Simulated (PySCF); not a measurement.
# From one method to the next for Sr2, part 2 of 3

PySCF 2.14.0; each run moves one setting of the base script, with the edits that it forces. Earlier steps stand in the parts before.

**7. Geometry optimisation**

Variant 5 changes step after the SCF: mp2 → optimize.

Contents of input.py:

```python
from pyscf import gto, scf
from pyscf.geomopt.geometric_solver import optimize

mol = gto.M(
    atom='Sr 0 0 0; Sr 0 0 3.42',
    basis='3-21g',
    charge=0,
    spin=0,
    verbose=4,
)
mf = scf.RHF(mol)
mf.kernel()
mol_eq = optimize(mf, maxsteps=30)
print('optimised geometry (angstrom)')
print(mol_eq.tostring('raw'))
print('orbital energies (hartree):', mf.mo_energy[..., max(0, mol.nelec[1]-3):mol.nelec[0]+3].round(4))
```

Launch:

```sh
$ OMP_NUM_THREADS=1 python input.py
```

Standard output:

```text
[lines on the frontier levels of each cycle are left out]
[... 36 set-up lines left out, the same as in an earlier log ...]
init E= -6226.85664723186
cycle= 1 E= -6234.12436541273  delta_E= -7.27  |g|= 0.0551  |ddm|= 1.34
cycle= 2 E= -6234.12636827883  delta_E= -0.002  |g|= 0.00868  |ddm|= 0.499
cycle= 3 E= -6234.12650983797  delta_E= -0.000142  |g|= 0.00242  |ddm|= 0.167
cycle= 4 E= -6234.12652704296  delta_E= -1.72e-05  |g|= 0.000625  |ddm|= 0.0602
cycle= 5 E= -6234.12652835604  delta_E= -1.31e-06  |g|= 8.82e-05  |ddm|= 0.0171
cycle= 6 E= -6234.12652838277  delta_E= -2.67e-08  |g|= 1.28e-05  |ddm|= 0.00596
cycle= 7 E= -6234.12652838326  delta_E= -4.86e-10  |g|= 7.43e-07  |ddm|= 0.00128
Extra cycle  E= -6234.12652838326  delta_E= -9.09e-13  |g|= 2.37e-07  |ddm|= 3.49e-05
converged SCF energy = -6234.12652838326
Create scanner for <class 'pyscf.grad.rhf.Gradients'>
Create scanner for <class 'pyscf.scf.hf.RHF'>
input.py

Current date and time:

#|     Arguments passed to driver run_optimizer():      |#
logIni                    <dir>
maxiter                   30
----------------------------------------------------------
Custom engine selected.
Bonds will be generated from interatomic distances less than 1.20 times sum of covalent radii
6 internal coordinates being used (instead of 6 Cartesians)
Internal coordinate system (atoms numbered from 1):
Distance 1-2
Translation-X 1-2
Translation-Y 1-2
Translation-Z 1-2
Rotation-A 1-2
Rotation-B 1-2
Rotation-C 1-2
> ===== Optimization Info: ====
> Job type: Energy minimization
> Maximum number of optimization cycles: 30
> Initial / maximum trust radius (Angstrom): 0.100 / 0.300
> Convergence Criteria:
> Will converge when all 5 criteria are reached:
>  |Delta-E| < 1.00e-06
>  RMS-Grad  < 3.00e-04
>  Max-Grad  < 4.50e-04
>  RMS-Disp  < 1.20e-03
>  Max-Disp  < 1.80e-03
> === End Optimization Info ===

Geometry optimization cycle 1
Cartesian coordinates (Angstrom)
 Atom        New coordinates             dX        dY        dZ
  Sr   0.000000   0.000000   0.000000    0.000000  0.000000  0.000000
  Sr   0.000000   0.000000   3.420000    0.000000  0.000000  0.000000

WARN: Mole.unit (angstrom) is changed to Bohr

New geometry
   1 Sr     0.000000000000   0.000000000000   0.000000000000 AA    0.000000000000   0.000000000000   0.000000000000 Bohr
   2 Sr     0.000000000000   0.000000000000   3.420000000000 AA    0.000000000000   0.000000000000   6.462863346013 Bohr

******** <class 'pyscf.scf.hf.RHF_Scanner'> ********
method = RHF_Scanner
initial guess = minao
damping factor = 0
level_shift factor = 0
DIIS = <class 'pyscf.scf.diis.CDIIS'>
diis_start_cycle = 1
diis_space = 8
diis_damp = 0
SCF conv_tol = 1e-09
SCF conv_tol_grad = None
SCF max_cycles = 50
direct_scf = True
direct_scf_tol = 1e-13
Set gradient conv threshold to 3.16228e-05
init E= -6234.12652838326
cycle= 1 E= -6234.12652838326  delta_E= 2.73e-12  |g|= 8.7e-08  |ddm|= 1.19e-05
Extra cycle  E= -6234.12652838326  delta_E= -3.64e-12  |g|= 3.4e-08  |ddm|= 4.17e-06
converged SCF energy = -6234.12652838326

******** <class 'pyscf.grad.rhf.Gradients_Scanner'> for <class 'pyscf.scf.hf.RHF_Scanner'> ********
unit = Eh/Bohr
--------------- RHF_Scanner gradients ---------------
         x                y                z
0 Sr    -0.0000000000     0.0000000000     0.0506042507
1 Sr     0.0000000000    -0.0000000000    -0.0506042507
----------------------------------------------
cycle 1: E = -6234.12652838  dE = -6234.13  norm(grad) = 0.0715652
Step    0 : Gradient = 5.060e-02/5.060e-02 (rms/max) Energy = -6234.1265283833
Hessian Eigenvalues: 2.04274e-02 5.00000e-02 5.00000e-02 ... 5.00000e-02 5.00000e-02 5.00000e-02

Geometry optimization cycle 2
Cartesian coordinates (Angstrom)
 Atom        New coordinates             dX        dY        dZ
  Sr   0.000000  -0.000000  -0.100000    0.000000 -0.000000 -0.100000
  Sr  -0.000000   0.000000   3.520000   -0.000000  0.000000  0.100000
New geometry
   1 Sr     0.000000000000  -0.000000000000  -0.100000000003 AA    0.000000000000  -0.000000000000  -0.188972612463 Bohr
   2 Sr    -0.000000000000   0.000000000000   3.520000000003 AA   -0.000000000000   0.000000000000   6.651835958475 Bohr

******** <class 'pyscf.scf.hf.RHF_Scanner'> ********
method = RHF_Scanner
initial guess = minao
damping factor = 0
level_shift factor = 0
DIIS = <class 'pyscf.scf.diis.CDIIS'>
diis_start_cycle = 1
diis_space = 8
diis_damp = 0
SCF conv_tol = 1e-09
SCF conv_tol_grad = None
SCF max_cycles = 50
direct_scf = True
direct_scf_tol = 1e-13
Set gradient conv threshold to 3.16228e-05
init E= -6234.16286332042
cycle= 1 E= -6234.14290299949  delta_E= 0.02  |g|= 0.00635  |ddm|= 0.248
cycle= 2 E= -6234.14295367908  delta_E= -5.07e-05  |g|= 0.00148  |ddm|= 0.0555
cycle= 3 E= -6234.14295929879  delta_E= -5.62e-06  |g|= 0.000486  |ddm|= 0.021
cycle= 4 E= -6234.1429600695  delta_E= -7.71e-07  |g|= 8.25e-05  |ddm|= 0.0103
cycle= 5 E= -6234.14296009234  delta_E= -2.28e-08  |g|= 1.65e-05  |ddm|= 0.00207
cycle= 6 E= -6234.14296009321  delta_E= -8.67e-10  |g|= 1.49e-06  |ddm|= 0.0006
Extra cycle  E= -6234.14296009321  delta_E= -3.64e-12  |g|= 5.69e-07  |ddm|= 5.5e-05
converged SCF energy = -6234.14296009321

******** <class 'pyscf.grad.rhf.Gradients_Scanner'> for <class 'pyscf.scf.hf.RHF_Scanner'> ********
unit = Eh/Bohr
--------------- RHF_Scanner gradients ---------------
         x                y                z
0 Sr     0.0000000000     0.0000000000     0.0369310589
1 Sr    -0.0000000000    -0.0000000000    -0.0369310589
----------------------------------------------
cycle 2: E = -6234.14296009  dE = -0.0164317  norm(grad) = 0.0522284
Step    1 : Displace = 1.000e-01/1.000e-01 (rms/max) Trust = 1.000e-01 (=) Grad = 3.693e-02/3.693e-02 (rms/max) E (change) = -6234.1429600932 (-1.643e-02) Quality = 0.930
Hessian Eigenvalues: 3.61777e-02 5.00000e-02 5.00000e-02 ... 5.00000e-02 5.00000e-02 5.00000e-02

Geometry optimization cycle 3
Cartesian coordinates (Angstrom)
 Atom        New coordinates             dX        dY        dZ
  Sr  -0.000000  -0.000000  -0.241421   -0.000000 -0.000000 -0.141421
  Sr   0.000000   0.000000   3.661421    0.000000  0.000000  0.141421
New geometry
   1 Sr    -0.000000000000  -0.000000000000  -0.241421356245 AA   -0.000000000000  -0.000000000000  -0.456220243924 Bohr
   2 Sr     0.000000000000   0.000000000000   3.661421356245 AA    0.000000000000   0.000000000000   6.919083589937 Bohr

******** <class 'pyscf.scf.hf.RHF_Scanner'> ********
method = RHF_Scanner
initial guess = minao
damping factor = 0
level_shift factor = 0
DIIS = <class 'pyscf.scf.diis.CDIIS'>
diis_start_cycle = 1
diis_space = 8
diis_damp = 0
SCF conv_tol = 1e-09
SCF conv_tol_grad = None
SCF max_cycles = 50
direct_scf = True
direct_scf_tol = 1e-13
Set gradient conv threshold to 3.16228e-05
init E= -6234.18318272388
cycle= 1 E= -6234.15863473279  delta_E= 0.0245  |g|= 0.00706  |ddm|= 0.254
cycle= 2 E= -6234.15869409008  delta_E= -5.94e-05  |g|= 0.00158  |ddm|= 0.0611
cycle= 3 E= -6234.15870044861  delta_E= -6.36e-06  |g|= 0.000494  |ddm|= 0.0197
cycle= 4 E= -6234.15870124041  delta_E= -7.92e-07  |g|= 8.2e-05  |ddm|= 0.00837
cycle= 5 E= -6234.15870126283  delta_E= -2.24e-08  |g|= 1.85e-05  |ddm|= 0.00147
cycle= 6 E= -6234.15870126395  delta_E= -1.12e-09  |g|= 1.79e-06  |ddm|= 0.000474
cycle= 7 E= -6234.15870126395  delta_E= -3.64e-12  |g|= 3.41e-07  |ddm|= 6.71e-05
Extra cycle  E= -6234.15870126396  delta_E= -4.55e-12  |g|= 1.32e-07  |ddm|= 1.18e-05
converged SCF energy = -6234.15870126396

******** <class 'pyscf.grad.rhf.Gradients_Scanner'> for <class 'pyscf.scf.hf.RHF_Scanner'> ********
unit = Eh/Bohr
--------------- RHF_Scanner gradients ---------------
         x                y                z
0 Sr    -0.0000000000     0.0000000000     0.0228958718
1 Sr     0.0000000000    -0.0000000000    -0.0228958718
----------------------------------------------
cycle 3: E = -6234.15870126  dE = -0.0157412  norm(grad) = 0.0323797
Step    2 : Displace = 1.414e-01/1.414e-01 (rms/max) Trust = 1.414e-01 (+) Grad = 2.290e-02/2.290e-02 (rms/max) E (change) = -6234.1587012640 (-1.574e-02) Quality = 1.080
Hessian Eigenvalues: 2.62588e-02 5.00000e-02 5.00000e-02 ... 5.00000e-02 5.00000e-02 5.00000e-02

Geometry optimization cycle 4
Cartesian coordinates (Angstrom)
 Atom        New coordinates             dX        dY        dZ
  Sr   0.000000  -0.000000  -0.441421    0.000000 -0.000000 -0.200000
  Sr  -0.000000   0.000000   3.861421   -0.000000  0.000000  0.200000
New geometry
   1 Sr     0.000000000000  -0.000000000000  -0.441421356251 AA    0.000000000000  -0.000000000000  -0.834165468849 Bohr
   2 Sr    -0.000000000000   0.000000000000   3.861421356252 AA   -0.000000000000   0.000000000000   7.297028814862 Bohr

******** <class 'pyscf.scf.hf.RHF_Scanner'> ********
method = RHF_Scanner
initial guess = minao
damping factor = 0
level_shift factor = 0
DIIS = <class 'pyscf.scf.diis.CDIIS'>
diis_start_cycle = 1
diis_space = 8
diis_damp = 0
SCF conv_tol = 1e-09
SCF conv_tol_grad = None
SCF max_cycles = 50
direct_scf = True
direct_scf_tol = 1e-13
Set gradient conv threshold to 3.16228e-05
init E= -6234.19819887041
cycle= 1 E= -6234.17094256108  delta_E= 0.0273  |g|= 0.00706  |ddm|= 0.259
cycle= 2 E= -6234.17099868358  delta_E= -5.61e-05  |g|= 0.0015  |ddm|= 0.0664
cycle= 3 E= -6234.17100439913  delta_E= -5.72e-06  |g|= 0.000426  |ddm|= 0.0197
cycle= 4 E= -6234.17100496376  delta_E= -5.65e-07  |g|= 5.56e-05  |ddm|= 0.00658
cycle= 5 E= -6234.17100497338  delta_E= -9.62e-09  |g|= 1.53e-05  |ddm|= 0.000838
cycle= 6 E= -6234.17100497412  delta_E= -7.46e-10  |g|= 1.85e-06  |ddm|= 0.000324
Extra cycle  E= -6234.17100497413  delta_E= -1e-11  |g|= 8.03e-07  |ddm|= 3.5e-05
converged SCF energy = -6234.17100497413

******** <class 'pyscf.grad.rhf.Gradients_Scanner'> for <class 'pyscf.scf.hf.RHF_Scanner'> ********
unit = Eh/Bohr
[... 175 lines left out ...]
diis_start_cycle = 1
diis_space = 8
diis_damp = 0
SCF conv_tol = 1e-09
SCF conv_tol_grad = None
SCF max_cycles = 50
direct_scf = True
direct_scf_tol = 1e-13
Set gradient conv threshold to 3.16228e-05
init E= -6234.18113232489
cycle= 1 E= -6234.1810040441  delta_E= 0.000128  |g|= 0.00048  |ddm|= 0.0391
cycle= 2 E= -6234.18100449069  delta_E= -4.47e-07  |g|= 0.00013  |ddm|= 0.0049
cycle= 3 E= -6234.18100453582  delta_E= -4.51e-08  |g|= 1.91e-05  |ddm|= 0.00178
cycle= 4 E= -6234.18100453702  delta_E= -1.2e-09  |g|= 3.87e-06  |ddm|= 0.000203
cycle= 5 E= -6234.18100453708  delta_E= -5.82e-11  |g|= 2.65e-07  |ddm|= 5.53e-05
Extra cycle  E= -6234.18100453707  delta_E= 5.46e-12  |g|= 1e-07  |ddm|= 3e-06
converged SCF energy = -6234.18100453707

******** <class 'pyscf.grad.rhf.Gradients_Scanner'> for <class 'pyscf.scf.hf.RHF_Scanner'> ********
unit = Eh/Bohr
--------------- RHF_Scanner gradients ---------------
         x                y                z
0 Sr    -0.0000000000     0.0000000000     0.0000334569
1 Sr     0.0000000000    -0.0000000000    -0.0000334569
----------------------------------------------
cycle 12: E = -6234.18100454  dE = -3.23828e-05  norm(grad) = 4.73152e-05
Step   11 : Displace = 1.576e-01/1.576e-01 (rms/max) Trust = 3.000e-01 (=) Grad = 3.346e-05/3.346e-05 (rms/max) E (change) = -6234.1810045371 (-3.238e-05) Quality = 1.375
Hessian Eigenvalues: 7.66267e-05 5.00000e-02 5.00000e-02 ... 5.00000e-02 5.00000e-02 5.00000e-02

Geometry optimization cycle 13
Cartesian coordinates (Angstrom)
 Atom        New coordinates             dX        dY        dZ
  Sr  -0.000000  -0.000000  -1.892106   -0.000000 -0.000000 -0.115525
  Sr   0.000000   0.000000   5.312106    0.000000  0.000000  0.115525
New geometry
   1 Sr    -0.000000000001  -0.000000000001  -1.892106130261 AA   -0.000000000001  -0.000000000001  -3.575562384803 Bohr
   2 Sr     0.000000000001   0.000000000001   5.312106130265 AA    0.000000000001   0.000000000001  10.038425730824 Bohr

******** <class 'pyscf.scf.hf.RHF_Scanner'> ********
method = RHF_Scanner
initial guess = minao
damping factor = 0
level_shift factor = 0
DIIS = <class 'pyscf.scf.diis.CDIIS'>
diis_start_cycle = 1
diis_space = 8
diis_damp = 0
SCF conv_tol = 1e-09
SCF conv_tol_grad = None
SCF max_cycles = 50
direct_scf = True
direct_scf_tol = 1e-13
Set gradient conv threshold to 3.16228e-05
init E= -6234.18098834523
cycle= 1 E= -6234.18101400618  delta_E= -2.57e-05  |g|= 0.000274  |ddm|= 0.0234
cycle= 2 E= -6234.1810141539  delta_E= -1.48e-07  |g|= 7.28e-05  |ddm|= 0.00253
cycle= 3 E= -6234.18101416853  delta_E= -1.46e-08  |g|= 1.07e-05  |ddm|= 0.000886
cycle= 4 E= -6234.18101416893  delta_E= -3.93e-10  |g|= 2.19e-06  |ddm|= 0.0001
Extra cycle  E= -6234.18101416892  delta_E= 1.82e-12  |g|= 8.89e-07  |ddm|= 1.99e-05
converged SCF energy = -6234.18101416892

******** <class 'pyscf.grad.rhf.Gradients_Scanner'> for <class 'pyscf.scf.hf.RHF_Scanner'> ********
unit = Eh/Bohr
--------------- RHF_Scanner gradients ---------------
         x                y                z
0 Sr    -0.0000000000    -0.0000000000     0.0000120196
1 Sr     0.0000000000     0.0000000000    -0.0000120196
----------------------------------------------
cycle 13: E = -6234.18101417  dE = -9.63185e-06  norm(grad) = 1.69983e-05
Step   12 : Displace = 1.155e-01/1.155e-01 (rms/max) Trust = 3.000e-01 (=) Grad = 1.202e-05/1.202e-05 (rms/max) E (change) = -6234.1810141689 (-9.632e-06) Quality = 1.319
Hessian Eigenvalues: 4.90981e-05 5.00000e-02 5.00000e-02 ... 5.00000e-02 5.00000e-02 5.00000e-02

Geometry optimization cycle 14
Cartesian coordinates (Angstrom)
 Atom        New coordinates             dX        dY        dZ
  Sr  -0.000000  -0.000000  -1.956880   -0.000000 -0.000000 -0.064773
  Sr   0.000000   0.000000   5.376880    0.000000  0.000000  0.064773
New geometry
   1 Sr    -0.000000000001  -0.000000000001  -1.956879546513 AA   -0.000000000001  -0.000000000001  -3.697966401672 Bohr
   2 Sr     0.000000000001   0.000000000001   5.376879546517 AA    0.000000000001   0.000000000001  10.160829747693 Bohr

******** <class 'pyscf.scf.hf.RHF_Scanner'> ********
method = RHF_Scanner
initial guess = minao
damping factor = 0
level_shift factor = 0
DIIS = <class 'pyscf.scf.diis.CDIIS'>
diis_start_cycle = 1
diis_space = 8
diis_damp = 0
SCF conv_tol = 1e-09
SCF conv_tol_grad = None
SCF max_cycles = 50
direct_scf = True
direct_scf_tol = 1e-13
Set gradient conv threshold to 3.16228e-05
init E= -6234.18096764617
cycle= 1 E= -6234.18101595302  delta_E= -4.83e-05  |g|= 0.000132  |ddm|= 0.0115
cycle= 2 E= -6234.18101598708  delta_E= -3.41e-08  |g|= 3.45e-05  |ddm|= 0.00111
cycle= 3 E= -6234.18101599044  delta_E= -3.35e-09  |g|= 5.23e-06  |ddm|= 0.000378
cycle= 4 E= -6234.18101599053  delta_E= -9.09e-11  |g|= 1.04e-06  |ddm|= 4.5e-05
Extra cycle  E= -6234.18101599053  delta_E= -1.82e-12  |g|= 4.21e-07  |ddm|= 9.42e-06
converged SCF energy = -6234.18101599053

******** <class 'pyscf.grad.rhf.Gradients_Scanner'> for <class 'pyscf.scf.hf.RHF_Scanner'> ********
unit = Eh/Bohr
--------------- RHF_Scanner gradients ---------------
         x                y                z
0 Sr     0.0000000000    -0.0000000000     0.0000031894
1 Sr    -0.0000000000     0.0000000000    -0.0000031894
----------------------------------------------
cycle 14: E = -6234.18101599  dE = -1.82161e-06  norm(grad) = 4.51056e-06
Step   13 : Displace = 6.477e-02/6.477e-02 (rms/max) Trust = 3.000e-01 (=) Grad = 3.189e-06/3.189e-06 (rms/max) E (change) = -6234.1810159905 (-1.822e-06) Quality = 1.238
Hessian Eigenvalues: 3.60697e-05 5.00000e-02 5.00000e-02 ... 5.00000e-02 5.00000e-02 5.00000e-02

Geometry optimization cycle 15
Cartesian coordinates (Angstrom)
 Atom        New coordinates             dX        dY        dZ
  Sr  -0.000000  -0.000000  -1.980276   -0.000000 -0.000000 -0.023396
  Sr   0.000000   0.000000   5.400276    0.000000  0.000000  0.023396
New geometry
   1 Sr    -0.000000000001  -0.000000000001  -1.980275651821 AA   -0.000000000001  -0.000000000001  -3.742178633086 Bohr
   2 Sr     0.000000000001   0.000000000001   5.400275651825 AA    0.000000000001   0.000000000001  10.205041979107 Bohr

******** <class 'pyscf.scf.hf.RHF_Scanner'> ********
method = RHF_Scanner
initial guess = minao
damping factor = 0
level_shift factor = 0
DIIS = <class 'pyscf.scf.diis.CDIIS'>
diis_start_cycle = 1
diis_space = 8
diis_damp = 0
SCF conv_tol = 1e-09
SCF conv_tol_grad = None
SCF max_cycles = 50
direct_scf = True
direct_scf_tol = 1e-13
Set gradient conv threshold to 3.16228e-05
init E= -6234.18099297961
cycle= 1 E= -6234.18101614609  delta_E= -2.32e-05  |g|= 4.44e-05  |ddm|= 0.00389
cycle= 2 E= -6234.18101614993  delta_E= -3.83e-09  |g|= 1.15e-05  |ddm|= 0.000354
cycle= 3 E= -6234.18101615031  delta_E= -3.82e-10  |g|= 1.78e-06  |ddm|= 0.000119
Extra cycle  E= -6234.18101615031  delta_E= -7.28e-12  |g|= 6.95e-07  |ddm|= 1.06e-05
converged SCF energy = -6234.18101615031

******** <class 'pyscf.grad.rhf.Gradients_Scanner'> for <class 'pyscf.scf.hf.RHF_Scanner'> ********
unit = Eh/Bohr
--------------- RHF_Scanner gradients ---------------
         x                y                z
0 Sr    -0.0000000000    -0.0000000000     0.0000004581
1 Sr     0.0000000000     0.0000000000    -0.0000004581
----------------------------------------------
cycle 15: E = -6234.18101615  dE = -1.59785e-07  norm(grad) = 6.47808e-07
Step   14 : Displace = 2.340e-02/2.340e-02 (rms/max) Trust = 3.000e-01 (=) Grad = 4.581e-07/4.581e-07 (rms/max) E (change) = -6234.1810161503 (-1.598e-07) Quality = 1.133
Hessian Eigenvalues: 3.08894e-05 5.00000e-02 5.00000e-02 ... 5.00000e-02 5.00000e-02 5.00000e-02

Geometry optimization cycle 16
Cartesian coordinates (Angstrom)
 Atom        New coordinates             dX        dY        dZ
  Sr  -0.000000  -0.000000  -1.984199   -0.000000  0.000000 -0.003924
  Sr   0.000000   0.000000   5.404199    0.000000 -0.000000  0.003924
New geometry
   1 Sr    -0.000000000001  -0.000000000001  -1.984199332863 AA   -0.000000000001  -0.000000000001  -3.749593315656 Bohr
   2 Sr     0.000000000001   0.000000000001   5.404199332868 AA    0.000000000001   0.000000000001  10.212456661677 Bohr

******** <class 'pyscf.scf.hf.RHF_Scanner'> ********
method = RHF_Scanner
initial guess = minao
damping factor = 0
level_shift factor = 0
DIIS = <class 'pyscf.scf.diis.CDIIS'>
diis_start_cycle = 1
diis_space = 8
diis_damp = 0
SCF conv_tol = 1e-09
SCF conv_tol_grad = None
SCF max_cycles = 50
direct_scf = True
direct_scf_tol = 1e-13
Set gradient conv threshold to 3.16228e-05
init E= -6234.18101192487
cycle= 1 E= -6234.1810161538  delta_E= -4.23e-06  |g|= 7.42e-06  |ddm|= 0.00064
cycle= 2 E= -6234.18101615392  delta_E= -1.2e-10  |g|= 1.95e-06  |ddm|= 5.74e-05
Extra cycle  E= -6234.18101615392  delta_E= -5.46e-12  |g|= 6.37e-07  |ddm|= 1.51e-05
converged SCF energy = -6234.18101615392

******** <class 'pyscf.grad.rhf.Gradients_Scanner'> for <class 'pyscf.scf.hf.RHF_Scanner'> ********
unit = Eh/Bohr
--------------- RHF_Scanner gradients ---------------
         x                y                z
0 Sr     0.0000000000    -0.0000000000     0.0000000210
1 Sr    -0.0000000000     0.0000000000    -0.0000000210
----------------------------------------------
cycle 16: E = -6234.18101615  dE = -3.60978e-09  norm(grad) = 2.97301e-08
Step   15 : Displace = 3.924e-03/3.924e-03 (rms/max) Trust = 3.000e-01 (=) Grad = 2.102e-08/2.102e-08 (rms/max) E (change) = -6234.1810161539 (-3.610e-09) Quality = 1.063
Hessian Eigenvalues: 3.08894e-05 5.00000e-02 5.00000e-02 ... 5.00000e-02 5.00000e-02 5.00000e-02

Geometry optimization cycle 17
Cartesian coordinates (Angstrom)
 Atom        New coordinates             dX        dY        dZ
  Sr  -0.000000  -0.000000  -1.984379   -0.000000  0.000000 -0.000180
  Sr   0.000000   0.000000   5.404379    0.000000 -0.000000  0.000180
New geometry
   1 Sr    -0.000000000001  -0.000000000001  -1.984379403922 AA   -0.000000000001  -0.000000000001  -3.749933600640 Bohr
   2 Sr     0.000000000001   0.000000000001   5.404379403927 AA    0.000000000001   0.000000000001  10.212796946661 Bohr

******** <class 'pyscf.scf.hf.RHF_Scanner'> ********
method = RHF_Scanner
initial guess = minao
damping factor = 0
level_shift factor = 0
DIIS = <class 'pyscf.scf.diis.CDIIS'>
diis_start_cycle = 1
diis_space = 8
diis_damp = 0
SCF conv_tol = 1e-09
SCF conv_tol_grad = None
SCF max_cycles = 50
direct_scf = True
direct_scf_tol = 1e-13
Set gradient conv threshold to 3.16228e-05
init E= -6234.18101595712
cycle= 1 E= -6234.18101615392  delta_E= -1.97e-07  |g|= 5.15e-07  |ddm|= 3.14e-05
cycle= 2 E= -6234.18101615393  delta_E= -1e-11  |g|= 1.65e-07  |ddm|= 3.66e-06
Extra cycle  E= -6234.18101615394  delta_E= -9.09e-13  |g|= 6.06e-08  |ddm|= 1.09e-06
converged SCF energy = -6234.18101615394

******** <class 'pyscf.grad.rhf.Gradients_Scanner'> for <class 'pyscf.scf.hf.RHF_Scanner'> ********
unit = Eh/Bohr
--------------- RHF_Scanner gradients ---------------
         x                y                z
0 Sr    -0.0000000000    -0.0000000000     0.0000000054
1 Sr     0.0000000000     0.0000000000    -0.0000000054
----------------------------------------------
cycle 17: E = -6234.18101615  dE = -1.09139e-11  norm(grad) = 7.63751e-09
Step   16 : Displace = 1.801e-04/1.801e-04 (rms/max) Trust = 3.000e-01 (=) Grad = 5.401e-09/5.401e-09 (rms/max) E (change) = -6234.1810161539 (-1.091e-11) Quality = 1.526
Hessian Eigenvalues: 3.08894e-05 5.00000e-02 5.00000e-02 ... 5.00000e-02 5.00000e-02 5.00000e-02
Converged! =D

    #| If this code has benefited your research, please support us by citing: |#
    #| Wang, L.-P.; Song, C.C. (2016) "Geometry optimization made simple with |#
    #| translation and rotation coordinates", J. Chem, Phys. 144, 214108.     |#
    #|                                     |#
optimised geometry (angstrom)
Sr         -0.00000000       -0.00000000       -1.98437940
Sr          0.00000000        0.00000000        5.40437940
orbital energies (hartree): [-1.0965e+00 -2.3820e-01 -1.4250e-01  3.0000e-04  3.0000e-04  1.6500e-02]
```

It took 23 s on 1 thread of Arm Neoverse V1, shared host; peak memory 0.15 GiB.

Outcome: at the starting geometry E(SCF) = -6234.126528 Eh (no change), 7 cycles, optimised bond 7.389 Å in 17 steps (a long, weak bond or none); the optimisation lowers the energy by 1.483 eV.

The steps of the relaxation:

| step | energy from step 1 (hartree) |
| --- | --- |
| 1 | 0.000000 |
| 2 | -0.016432 |
| 3 | -0.032173 |
| 4 | -0.044477 |
| 5 | -0.049847 |
| 6 | -0.052248 |
| 7 | -0.053375 |
| 8 | -0.053927 |
| 9 | -0.054213 |
| 10 | -0.054366 |
| 11 | -0.054444 |
| 12 | -0.054476 |
| 13 | -0.054486 |
| 14 | -0.054488 |
| 15 | -0.054488 |
| 16 | -0.054488 |
| 17 | -0.054488 |

The bond:

| bond | before (Å) | after (Å) | change (Å) |
| --- | --- | --- | --- |
| Sr1–Sr2 | 3.420 | 7.389 | +3.969 |

(Continued in part 3 of 3.)
